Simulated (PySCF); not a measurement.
# MnH4O4: ligand-field states, spin distribution

What do calculations give for the ligand-field states, spin distribution of MnH4O4?

Computed with PySCF 2.14.0 and routines of our own; the level stands in each step. Atoms count from 0.

## 1. The starting structure

9 atoms, charge 0, states of the metal's open shell are computed; geometry from: model geometry, bond lengths from ionic radii.

## 2. Ligand-field states: state-averaged CASSCF

Job settings and geometry (Å):

```
{"job": {"kind": "lf", "basis": {"metal": "x2c-TZVPall", "ligand": "x2c-SVPall"}, "nevpt": true}, "charge": 0, "metal": "Mn", "open_shell": "d3"}
Mn     0.000000     0.000000     0.000000
O      1.004589     1.004589     1.004590
H      0.750673     1.882044     1.316359
O     -1.004589    -1.004589     1.004590
H     -0.750673    -1.882044     1.316359
O     -1.004589     1.004589    -1.004590
H     -1.882044     0.750673    -1.316359
O      1.004589    -1.004589    -1.004590
H      1.882044    -0.750673    -1.316359
```

Method: state-averaged CASSCF of the metal d shell, SC-NEVPT2 on the averaged canonical orbitals, state-interaction spin-orbit coupling.

On the command line:

```sh
OMP_NUM_THREADS=1 python lf_run.py task.json out
```

The driver reads the jobs from task.json and runs them one after another.

Standard output:

```text
basis functions 124, electrons 61, active (3e, 5o)
stage 1: DIIS on the effective Fock matrix, level shift 0.30
cycle   1  E = -1454.7331370552  dE = -1.455e+03  max|g| = 2.137e+00
cycle   2  E = -1457.0923649368  dE = -2.359e+00  max|g| = 1.166e+00
cycle   3  E = -1458.7946392126  dE = -1.702e+00  max|g| = 2.441e-01
cycle   4  E = -1458.8205056069  dE = -2.587e-02  max|g| = 1.500e-01
cycle   5  E = -1458.8375750567  dE = -1.707e-02  max|g| = 2.663e-02
cycle   6  E = -1458.8387385344  dE = -1.163e-03  max|g| = 1.000e-02
cycle   7  E = -1458.8390655712  dE = -3.270e-04  max|g| = 5.083e-03
cycle   8  E = -1458.8391100138  dE = -4.444e-05  max|g| = 2.980e-03
cycle   9  E = -1458.8391132775  dE = -3.264e-06  max|g| = 4.358e-03
cycle  10  E = -1458.8391289242  dE = -1.565e-05  max|g| = 2.169e-03
cycle  11  E = -1458.8391339620  dE = -5.038e-06  max|g| = 9.692e-04
cycle  12  E = -1458.8391347981  dE = -8.361e-07  max|g| = 6.875e-04
cycle  13  E = -1458.8391353978  dE = -5.997e-07  max|g| = 5.159e-04
cycle  14  E = -1458.8391358572  dE = -4.594e-07  max|g| = 2.587e-04
cycle  15  E = -1458.8391359464  dE = -8.916e-08  max|g| = 3.052e-04
cycle  16  E = -1458.8391359912  dE = -4.485e-08  max|g| = 3.402e-04
cycle  17  E = -1458.8391360469  dE = -5.567e-08  max|g| = 2.487e-04
cycle  18  E = -1458.8391360596  dE = -1.270e-08  max|g| = 2.359e-04
cycle  19  E = -1458.8391360139  dE =  4.570e-08  max|g| = 3.474e-04
cycle  20  E = -1458.8391358850  dE =  1.289e-07  max|g| = 5.784e-04
cycle  21  E = -1458.8391353264  dE =  5.586e-07  max|g| = 1.129e-03
cycle  22  E = -1458.8391333713  dE =  1.955e-06  max|g| = 2.120e-03
cycle  23  E = -1458.8391257511  dE =  7.620e-06  max|g| = 4.129e-03
cycle  24  E = -1458.8390954865  dE =  3.026e-05  max|g| = 8.207e-03
cycle  25  E = -1458.8389736272  dE =  1.219e-04  max|g| = 1.650e-02
cycle  26  E = -1458.8384787692  dE =  4.949e-04  max|g| = 3.344e-02
stage 2: quasi-Newton rotations from the point of smallest gradient
cycle  28  E = -1458.8391361137  dE = -5.414e-08  max|g| = 9.418e-05
cycle  29  E = -1458.8391361244  dE = -1.068e-08  max|g| = 4.065e-05
cycle  30  E = -1458.8391361249  dE = -4.898e-10  max|g| = 4.216e-05
cycle  31  E = -1458.8391361266  dE = -1.711e-09  max|g| = 4.374e-06
converged average energy = -1458.8391361266

 mult deg   label        CASSCF/cm-1   NEVPT2/cm-1
   2   1   2A                  0.0           0.0
   4   2   4E              -6294.4         821.5
   4   1   4A              -4539.8        3929.7
   2   1   2B               3161.6        7148.3
   4   1   4B               1823.8       10164.3
   2   2   2E               9062.7       12503.2
   2   2   2E              10487.7       15369.1
   2   1   2A              11288.1       17847.7
   4   2   4E               7295.9       18299.1
   2   2   2E              15677.3       20240.4
   2   1   2B              14516.2       21498.3
   2   1   2A              17273.1       23025.6
   2   1   2A              17062.9       24154.1
   4   2   4E              18217.7       25083.7
   4   1   4A              19927.3       27132.1
   2   1   2A              21808.9       27464.1
   2   1   2B              21749.9       28973.2
   2   1   2B              23341.3       29712.1
   2   2   2E              23453.4       31192.4
   4   1   4B              18616.4       32192.1
   2   1   2B              29162.2       34151.4
   2   2   2E              26199.1       35113.9
   2   2   2E              28904.6       35182.9
   2   1   2A              27187.1       37169.2
   2   1   2B              35704.4       38909.5
   2   2   2E              36775.7       40329.5
   2   1   2A              31769.3       40825.8
   2   2   2E              32270.4       41058.2
   2   1   2B              37580.6       41965.1
   2   1   2B              34467.3       42985.8
   2   1   2A              35477.9       44450.2
   2   2   2E              40480.8       46355.7
   2   1   2A              40735.7       46715.0
   2   1   2B              56576.6       54886.3
   2   1   2A              59757.3       58702.7
   2   1   2B              60998.6       60921.9
   2   2   2E              61142.4       61136.5

spin-orbit levels / cm-1
      0.00  x2  2A 0.93 4E 0.06
    735.24  x2  4E 1.00
    854.07  x2  4E 1.00
    979.71  x2  4E 0.98
   1122.49  x2  4E 0.95 2A 0.05
   4039.50  x2  4A 1.00
   4073.56  x2  4A 0.99
   7268.78  x2  2B 0.99
  10241.61  x2  4B 0.99
  10275.23  x2  4B 0.99
  12511.03  x2  2E 0.99
  12689.51  x2  2E 0.99
  15432.62  x2  2E 1.00
  15538.72  x2  2E 0.99
  17877.89  x2  2A 0.89 4E 0.10
  18305.29  x2  4E 0.99
  18399.69  x2  4E 0.99
  18458.82  x2  4E 0.99
  18536.34  x2  4E 0.90 2A 0.10
  20265.89  x2  2E 0.98
  20361.32  x2  2E 0.99
  21644.37  x2  2B 0.99
  23049.11  x2  2A 0.95 4E 0.04
  24281.56  x2  2A 0.99
  25123.83  x2  4E 0.98
  25220.12  x2  4E 0.96 2A 0.03
  25238.34  x2  4E 0.99
  25289.60  x2  4E 1.00
  27243.04  x2  4A 0.99
  27252.89  x2  4A 0.99
```

It took 13 s on 1 thread of Arm Neoverse N1, shared host; peak memory 0.3 GiB.

Warnings kept with the result: strongly covalent, metal-shell active space is small for this complex.

In short:

```
             quantity     value
spin-orbit constant ζ  310 cm⁻¹
```

Powder susceptibility:

```csv
T (K),χT (cm³ K/mol),μ(eff)
2,0.379,1.74
5,0.380,1.74
10,0.381,1.75
20,0.383,1.75
30,0.386,1.76
50,0.390,1.77
75,0.396,1.78
100,0.402,1.79
150,0.415,1.82
200,0.434,1.86
250,0.466,1.93
300,0.512,2.02
```

The fields below are evaluated on a grid from the run's orbitals.

The spin density lies nearest to Mn0 84 %.

## 3. Spin distribution: unrestricted DFT, spin states

The job, as its differences from that of step 2:

```diff
@@ -1,2 +1,2 @@
-{"job": {"kind": "lf", "basis": {"metal": "x2c-TZVPall", "ligand": "x2c-SVPall"}, "nevpt": true}, "charge": 0, "metal": "Mn", "open_shell": "d3"}
+{"job": {"kind": "spin", "xc": "PBE0"}, "charge": 0, "metal": "Mn", "open_shell": "d3"}
 Mn     0.000000     0.000000     0.000000
```

Level: unrestricted DFT energies of the spin multiplicities at one geometry, beside CASSCF and NEVPT2 of the metal shell.

Standard output:

```text
multiplicity 4
final grid: 79576 points
cycle   1  E = -1461.0685670050  dE =  2.028e-01  |g| = 1.020e+00  |ddm| = 6.409e-01
cycle   2  E = -1456.9569341823  dE =  4.112e+00  |g| = 3.178e+00  |ddm| = 4.301e+00
cycle   3  E = -1461.2765653698  dE = -4.320e+00  |g| = 4.441e-01  |ddm| = 4.233e+00
cycle   4  E = -1461.2800791389  dE = -3.514e-03  |g| = 3.890e-01  |ddm| = 4.143e-01
cycle   5  E = -1461.3383106575  dE = -5.823e-02  |g| = 9.838e-02  |ddm| = 2.762e-01
cycle   6  E = -1461.3412635344  dE = -2.953e-03  |g| = 4.539e-02  |ddm| = 6.623e-02
cycle   7  E = -1461.3420082777  dE = -7.447e-04  |g| = 6.691e-03  |ddm| = 2.504e-02
cycle   8  E = -1461.3421188907  dE = -1.106e-04  |g| = 3.507e-03  |ddm| = 1.764e-02
cycle   9  E = -1461.3421715223  dE = -5.263e-05  |g| = 2.011e-03  |ddm| = 1.522e-02
cycle  10  E = -1461.3421909355  dE = -1.941e-05  |g| = 3.598e-04  |ddm| = 1.501e-02
cycle  11  E = -1461.3421916285  dE = -6.930e-07  |g| = 3.038e-04  |ddm| = 1.919e-03
converged SCF energy = -1461.3421916285
multiplicity 2
final grid: 79576 points
cycle   1  E = -1461.2106494286  dE =  5.970e-02  |g| = 6.821e-01  |ddm| = 5.222e-01
cycle   2  E = -1460.2710599411  dE =  9.396e-01  |g| = 1.829e+00  |ddm| = 1.308e+00
cycle   3  E = -1461.3319238855  dE = -1.061e+00  |g| = 6.794e-02  |ddm| = 1.089e+00
cycle   4  E = -1461.3325501220  dE = -6.262e-04  |g| = 4.857e-02  |ddm| = 6.461e-02
cycle   5  E = -1461.3334086680  dE = -8.585e-04  |g| = 2.260e-03  |ddm| = 3.177e-02
cycle   6  E = -1461.3334188696  dE = -1.020e-05  |g| = 3.045e-03  |ddm| = 5.335e-03
cycle   7  E = -1461.3334296816  dE = -1.081e-05  |g| = 1.290e-03  |ddm| = 5.267e-03
cycle   8  E = -1461.3334393285  dE = -9.647e-06  |g| = 1.170e-03  |ddm| = 6.986e-03
cycle   9  E = -1461.3334466352  dE = -7.307e-06  |g| = 7.593e-04  |ddm| = 5.900e-03
cycle  10  E = -1461.3334547150  dE = -8.080e-06  |g| = 8.242e-04  |ddm| = 7.152e-03
cycle  11  E = -1461.3334841853  dE = -2.947e-05  |g| = 5.279e-04  |ddm| = 3.239e-02
cycle  12  E = -1461.3335006190  dE = -1.643e-05  |g| = 4.327e-04  |ddm| = 3.399e-02
cycle  13  E = -1461.3335026195  dE = -2.000e-06  |g| = 1.899e-04  |ddm| = 1.121e-02
cycle  14  E = -1461.3335028178  dE = -1.983e-07  |g| = 1.834e-04  |ddm| = 3.287e-03
converged SCF energy = -1461.3335028178
```

It took 28 s on 1 thread of Arm Neoverse N1, shared host; peak memory 0.5 GiB.

## 4. Spin distribution: unrestricted DFT, spin states

The job, as its differences from that of step 3:

```diff
@@ -1,2 +1,2 @@
-{"job": {"kind": "spin", "xc": "PBE0"}, "charge": 0, "metal": "Mn", "open_shell": "d3"}
+{"job": {"kind": "spin", "xc": "OPBE"}, "charge": 0, "metal": "Mn", "open_shell": "d3"}
 Mn     0.000000     0.000000     0.000000
```

Method: unrestricted DFT energies of the spin multiplicities at one geometry, beside CASSCF and NEVPT2 of the metal shell.

Standard output:

```text
multiplicity 4
final grid: 79576 points
cycle   1  E = -1457.4999108729  dE =  4.325e+00  |g| = 4.091e+00  |ddm| = 1.842e+00
cycle   2  E = -1426.6657301043  dE =  3.083e+01  |g| = 8.830e+00  |ddm| = 1.191e+01
cycle   3  E = -1458.8585058532  dE = -3.219e+01  |g| = 2.791e+00  |ddm| = 1.117e+01
cycle   4  E = -1454.1999282002  dE =  4.659e+00  |g| = 5.028e+00  |ddm| = 3.316e+00
cycle   5  E = -1458.4919471409  dE = -4.292e+00  |g| = 3.488e+00  |ddm| = 2.132e+00
cycle   6  E = -1461.2646844875  dE = -2.773e+00  |g| = 1.662e+00  |ddm| = 1.224e+00
cycle   7  E = -1461.3512729882  dE = -8.659e-02  |g| = 1.465e+00  |ddm| = 3.999e-01
cycle   8  E = -1461.7484798510  dE = -3.972e-01  |g| = 8.599e-01  |ddm| = 4.481e-01
cycle   9  E = -1461.9188150041  dE = -1.703e-01  |g| = 2.544e-01  |ddm| = 1.086e+00
cycle  10  E = -1461.9269289003  dE = -8.114e-03  |g| = 1.759e-01  |ddm| = 1.032e+00
cycle  11  E = -1461.9209051024  dE =  6.024e-03  |g| = 2.075e-01  |ddm| = 1.132e+00
cycle  12  E = -1461.9385747204  dE = -1.767e-02  |g| = 8.101e-02  |ddm| = 9.689e-01
cycle  13  E = -1461.9361988639  dE =  2.376e-03  |g| = 1.043e-01  |ddm| = 1.066e+00
cycle  14  E = -1461.9366225821  dE = -4.237e-04  |g| = 1.008e-01  |ddm| = 9.211e-01
cycle  15  E = -1461.9367595201  dE = -1.369e-04  |g| = 9.698e-02  |ddm| = 1.056e+00
cycle  16  E = -1461.9403159133  dE = -3.556e-03  |g| = 5.619e-02  |ddm| = 6.048e-01
cycle  17  E = -1461.9397922885  dE =  5.236e-04  |g| = 6.383e-02  |ddm| = 1.468e-01
cycle  18  E = -1461.9384845629  dE =  1.308e-03  |g| = 8.191e-02  |ddm| = 1.153e-01
cycle  19  E = -1461.9364634941  dE =  2.021e-03  |g| = 1.003e-01  |ddm| = 3.022e-01
cycle  20  E = -1461.9389297962  dE = -2.466e-03  |g| = 7.520e-02  |ddm| = 3.434e-01
cycle  21  E = -1461.9411860782  dE = -2.256e-03  |g| = 3.570e-02  |ddm| = 8.031e-02
cycle  22  E = -1461.9415388932  dE = -3.528e-04  |g| = 2.525e-02  |ddm| = 6.284e-02
cycle  23  E = -1461.9417348574  dE = -1.960e-04  |g| = 1.587e-02  |ddm| = 3.449e-02
cycle  24  E = -1461.9416840724  dE =  5.079e-05  |g| = 1.867e-02  |ddm| = 2.091e-02
cycle  25  E = -1461.9417458256  dE = -6.175e-05  |g| = 1.520e-02  |ddm| = 9.903e-03
cycle  26  E = -1461.9417597214  dE = -1.390e-05  |g| = 1.403e-02  |ddm| = 1.103e-02
cycle  27  E = -1461.9418509021  dE = -9.118e-05  |g| = 4.409e-03  |ddm| = 4.813e-02
cycle  28  E = -1461.9418341537  dE =  1.675e-05  |g| = 6.922e-03  |ddm| = 2.801e-02
cycle  29  E = -1461.9418570703  dE = -2.292e-05  |g| = 4.087e-04  |ddm| = 1.012e-02
cycle  30  E = -1461.9418570420  dE =  2.840e-08  |g| = 4.499e-04  |ddm| = 2.107e-03
converged SCF energy = -1461.9418570420
multiplicity 2
final grid: 79576 points
cycle   1  E = -1459.9185887217  dE =  1.905e+00  |g| = 2.936e+00  |ddm| = 1.217e+00
cycle   2  E = -1449.9380997923  dE =  9.980e+00  |g| = 5.186e+00  |ddm| = 5.694e+00
cycle   3  E = -1460.9506664076  dE = -1.101e+01  |g| = 1.970e+00  |ddm| = 5.637e+00
cycle   4  E = -1455.0251619954  dE =  5.926e+00  |g| = 4.542e+00  |ddm| = 2.273e+00
cycle   5  E = -1461.7652070266  dE = -6.740e+00  |g| = 6.202e-01  |ddm| = 2.078e+00
cycle   6  E = -1461.8545814641  dE = -8.937e-02  |g| = 4.676e-01  |ddm| = 8.292e-01
cycle   7  E = -1461.9335493727  dE = -7.897e-02  |g| = 7.275e-02  |ddm| = 2.994e-01
cycle   8  E = -1461.9354928709  dE = -1.943e-03  |g| = 2.248e-02  |ddm| = 6.881e-02
cycle   9  E = -1461.9356516661  dE = -1.588e-04  |g| = 1.209e-02  |ddm| = 2.098e-02
cycle  10  E = -1461.9357106121  dE = -5.895e-05  |g| = 3.028e-03  |ddm| = 1.047e-02
cycle  11  E = -1461.9357213363  dE = -1.072e-05  |g| = 1.085e-03  |ddm| = 7.685e-03
cycle  12  E = -1461.9357265822  dE = -5.246e-06  |g| = 8.383e-04  |ddm| = 7.693e-03
cycle  13  E = -1461.9357280796  dE = -1.497e-06  |g| = 1.187e-03  |ddm| = 4.487e-03
cycle  14  E = -1461.9357301185  dE = -2.039e-06  |g| = 3.287e-04  |ddm| = 5.021e-03
cycle  15  E = -1461.9357307002  dE = -5.817e-07  |g| = 2.428e-04  |ddm| = 3.305e-03
converged SCF energy = -1461.9357307002
```

Run time: 64 s. Hardware: 1 thread of Arm Neoverse N1, shared host; peak memory 0.4 GiB.

## 5. Spin distribution: unrestricted DFT, spin states

The job, as its differences from that of step 4:

```diff
@@ -1,2 +1,2 @@
-{"job": {"kind": "spin", "xc": "OPBE"}, "charge": 0, "metal": "Mn", "open_shell": "d3"}
+{"job": {"kind": "spin", "xc": "M06-L"}, "charge": 0, "metal": "Mn", "open_shell": "d3"}
 Mn     0.000000     0.000000     0.000000
```

Level: unrestricted DFT energies of the spin multiplicities at one geometry, beside CASSCF and NEVPT2 of the metal shell.

Standard output:

```text
multiplicity 4
final grid: 79576 points
cycle   1  E = -1460.2134292902  dE =  1.506e+00  |g| = 2.480e+00  |ddm| = 1.423e+00
cycle   2  E = -1451.0935945108  dE =  9.120e+00  |g| = 4.555e+00  |ddm| = 7.923e+00
cycle   3  E = -1458.5686800727  dE = -7.475e+00  |g| = 3.390e+00  |ddm| = 7.967e+00
cycle   4  E = -1460.7004793393  dE = -2.132e+00  |g| = 1.996e+00  |ddm| = 1.665e+00
cycle   5  E = -1461.6207816514  dE = -9.203e-01  |g| = 7.640e-01  |ddm| = 9.639e-01
cycle   6  E = -1461.6785864791  dE = -5.780e-02  |g| = 5.617e-01  |ddm| = 7.263e-01
cycle   7  E = -1461.7882446310  dE = -1.097e-01  |g| = 2.516e-01  |ddm| = 4.708e-01
cycle   8  E = -1461.8106112583  dE = -2.237e-02  |g| = 3.641e-02  |ddm| = 1.421e-01
cycle   9  E = -1461.8109445806  dE = -3.333e-04  |g| = 2.564e-02  |ddm| = 4.039e-02
cycle  10  E = -1461.8112320864  dE = -2.875e-04  |g| = 3.693e-03  |ddm| = 2.133e-02
cycle  11  E = -1461.8112551692  dE = -2.308e-05  |g| = 2.564e-03  |ddm| = 9.511e-03
cycle  12  E = -1461.8112599023  dE = -4.733e-06  |g| = 4.797e-04  |ddm| = 4.103e-03
cycle  13  E = -1461.8112601485  dE = -2.462e-07  |g| = 1.900e-04  |ddm| = 1.267e-03
converged SCF energy = -1461.8112601485
multiplicity 2
final grid: 79576 points
cycle   1  E = -1461.0941988825  dE =  6.142e-01  |g| = 1.685e+00  |ddm| = 8.491e-01
cycle   2  E = -1453.2436658255  dE =  7.851e+00  |g| = 3.793e+00  |ddm| = 5.310e+00
cycle   3  E = -1459.4372764771  dE = -6.194e+00  |g| = 3.105e+00  |ddm| = 5.425e+00
cycle   4  E = -1458.3844653388  dE =  1.053e+00  |g| = 3.507e+00  |ddm| = 1.221e+00
cycle   5  E = -1461.4613514855  dE = -3.077e+00  |g| = 1.089e+00  |ddm| = 1.228e+00
cycle   6  E = -1461.5977537367  dE = -1.364e-01  |g| = 8.296e-01  |ddm| = 4.935e-01
cycle   7  E = -1461.7849174026  dE = -1.872e-01  |g| = 1.824e-01  |ddm| = 3.354e-01
cycle   8  E = -1461.7934505165  dE = -8.533e-03  |g| = 4.331e-02  |ddm| = 7.530e-02
cycle   9  E = -1461.7940945798  dE = -6.441e-04  |g| = 1.992e-02  |ddm| = 3.901e-02
cycle  10  E = -1461.7941905041  dE = -9.592e-05  |g| = 1.056e-02  |ddm| = 1.083e-02
cycle  11  E = -1461.7942308675  dE = -4.036e-05  |g| = 2.999e-03  |ddm| = 6.910e-03
cycle  12  E = -1461.7942367203  dE = -5.853e-06  |g| = 1.947e-03  |ddm| = 5.522e-03
cycle  13  E = -1461.7942383904  dE = -1.670e-06  |g| = 7.752e-04  |ddm| = 2.063e-03
cycle  14  E = -1461.7942387829  dE = -3.926e-07  |g| = 1.361e-04  |ddm| = 1.152e-03
converged SCF energy = -1461.7942387829
```

It took 62 s on 1 thread of Arm Neoverse N1, shared host; peak memory 0.4 GiB.

## 6. Ligand-field states: state-averaged CASSCF (soc bare)

The job, as its differences from that of step 5:

```diff
@@ -1,2 +1,2 @@
-{"job": {"kind": "spin", "xc": "M06-L"}, "charge": 0, "metal": "Mn", "open_shell": "d3"}
+{"job": {"kind": "lf", "basis": {"metal": "x2c-TZVPall", "ligand": "x2c-SVPall"}, "nevpt": true, "soc": "bare"}, "charge": 0, "metal": "Mn", "open_shell": "d3"}
 Mn     0.000000     0.000000     0.000000
```

Method: state-averaged CASSCF of the metal d shell, SC-NEVPT2 on the averaged canonical orbitals, state-interaction spin-orbit coupling.

Standard output:

```text
basis functions 124, electrons 61, active (3e, 5o)
stage 1: DIIS on the effective Fock matrix, level shift 0.30
cycle   1  E = -1454.7331370552  dE = -1.455e+03  max|g| = 2.137e+00
cycle   2  E = -1457.0923649368  dE = -2.359e+00  max|g| = 1.166e+00
cycle   3  E = -1458.7946392126  dE = -1.702e+00  max|g| = 2.441e-01
cycle   4  E = -1458.8205056069  dE = -2.587e-02  max|g| = 1.500e-01
cycle   5  E = -1458.8375750567  dE = -1.707e-02  max|g| = 2.663e-02
cycle   6  E = -1458.8387385344  dE = -1.163e-03  max|g| = 1.000e-02
cycle   7  E = -1458.8390655712  dE = -3.270e-04  max|g| = 5.083e-03
cycle   8  E = -1458.8391100138  dE = -4.444e-05  max|g| = 2.980e-03
cycle   9  E = -1458.8391132775  dE = -3.264e-06  max|g| = 4.358e-03
cycle  10  E = -1458.8391289242  dE = -1.565e-05  max|g| = 2.169e-03
cycle  11  E = -1458.8391339620  dE = -5.038e-06  max|g| = 9.692e-04
cycle  12  E = -1458.8391347981  dE = -8.361e-07  max|g| = 6.875e-04
cycle  13  E = -1458.8391353978  dE = -5.997e-07  max|g| = 5.159e-04
cycle  14  E = -1458.8391358572  dE = -4.594e-07  max|g| = 2.587e-04
cycle  15  E = -1458.8391359464  dE = -8.916e-08  max|g| = 3.052e-04
cycle  16  E = -1458.8391359912  dE = -4.485e-08  max|g| = 3.402e-04
cycle  17  E = -1458.8391360469  dE = -5.567e-08  max|g| = 2.487e-04
cycle  18  E = -1458.8391360596  dE = -1.270e-08  max|g| = 2.359e-04
cycle  19  E = -1458.8391360139  dE =  4.570e-08  max|g| = 3.474e-04
cycle  20  E = -1458.8391358850  dE =  1.289e-07  max|g| = 5.784e-04
cycle  21  E = -1458.8391353264  dE =  5.586e-07  max|g| = 1.129e-03
cycle  22  E = -1458.8391333713  dE =  1.955e-06  max|g| = 2.120e-03
cycle  23  E = -1458.8391257511  dE =  7.620e-06  max|g| = 4.129e-03
cycle  24  E = -1458.8390954865  dE =  3.026e-05  max|g| = 8.207e-03
cycle  25  E = -1458.8389736272  dE =  1.219e-04  max|g| = 1.650e-02
cycle  26  E = -1458.8384787692  dE =  4.949e-04  max|g| = 3.344e-02
stage 2: quasi-Newton rotations from the point of smallest gradient
cycle  28  E = -1458.8391361137  dE = -5.414e-08  max|g| = 9.418e-05
cycle  29  E = -1458.8391361244  dE = -1.068e-08  max|g| = 4.065e-05
cycle  30  E = -1458.8391361249  dE = -4.898e-10  max|g| = 4.216e-05
cycle  31  E = -1458.8391361266  dE = -1.711e-09  max|g| = 4.374e-06
converged average energy = -1458.8391361266

 mult deg   label        CASSCF/cm-1   NEVPT2/cm-1
   2   1   2A                  0.0           0.0
   4   2   4E              -6294.4         821.5
   4   1   4A              -4539.8        3929.7
   2   1   2B               3161.6        7148.3
   4   1   4B               1823.8       10164.3
   2   2   2E               9062.7       12503.2
   2   2   2E              10487.7       15369.1
   2   1   2A              11288.1       17847.7
   4   2   4E               7295.9       18299.1
   2   2   2E              15677.3       20240.4
   2   1   2B              14516.2       21498.3
   2   1   2A              17273.1       23025.6
   2   1   2A              17062.9       24154.1
   4   2   4E              18217.7       25083.7
   4   1   4A              19927.3       27132.1
   2   1   2A              21808.9       27464.1
   2   1   2B              21749.9       28973.2
   2   1   2B              23341.3       29712.1
   2   2   2E              23453.4       31192.4
   4   1   4B              18616.4       32192.1
   2   1   2B              29162.2       34151.4
   2   2   2E              26199.1       35113.9
   2   2   2E              28904.6       35182.9
   2   1   2A              27187.1       37169.2
   2   1   2B              35704.4       38909.5
   2   2   2E              36775.7       40329.5
   2   1   2A              31769.3       40825.8
   2   2   2E              32270.4       41058.2
   2   1   2B              37580.6       41965.1
   2   1   2B              34467.3       42985.8
   2   1   2A              35477.9       44450.2
   2   2   2E              40480.8       46355.7
   2   1   2A              40735.7       46715.0
   2   1   2B              56576.6       54886.3
   2   1   2A              59757.3       58702.7
   2   1   2B              60998.6       60921.9
   2   2   2E              61142.4       61136.5

spin-orbit levels / cm-1
      0.00  x2  2A 0.83 4E 0.13 4A 0.03
    725.45  x2  4E 0.98
    988.26  x2  4E 0.99
   1257.12  x2  4E 0.96
   1573.06  x2  4E 0.88 2A 0.12
   4279.46  x2  4A 0.99
   4393.03  x2  4A 0.96
   7530.13  x2  2B 0.98
  10402.26  x2  4B 0.97
  10517.11  x2  4B 0.98
  12640.47  x2  2E 0.98
  12977.59  x2  2E 0.98
  15633.27  x2  2E 0.98
  15853.33  x2  2E 0.96
  17975.32  x2  2A 0.79 4E 0.19
  18390.25  x2  4E 0.96 2B 0.03
  18655.66  x2  4E 0.98
  18773.84  x2  4E 0.98
  18936.03  x2  4E 0.80 2A 0.18
  20389.27  x2  2E 0.94
  20541.29  x2  2E 0.97
  21972.42  x2  2B 0.95 4E 0.03
  23090.85  x2  2A 0.86 4E 0.12
  24564.92  x2  2A 0.98
  25319.04  x2  4E 0.96
  25535.26  x2  4E 0.97
  25600.69  x2  4E 0.99
  25612.05  x2  4E 0.88 2A 0.11
  27485.49  x2  4A 0.97
  27517.46  x2  4A 0.97
```

It took 11 s on 1 thread of Arm Neoverse N1, shared host; peak memory 0.32 GiB.

Warnings kept with the result: strongly covalent, metal-shell active space is small for this complex.

In short:

| quantity | value |
| --- | --- |
| spin-orbit constant ζ | 585 cm⁻¹ |

Powder susceptibility:

```csv
T (K),χT (cm³ K/mol),μ(eff)
2,0.384,1.75
20,0.389,1.76
100,0.413,1.82
300,0.504,2.01
```

[end of part 1 of 2]
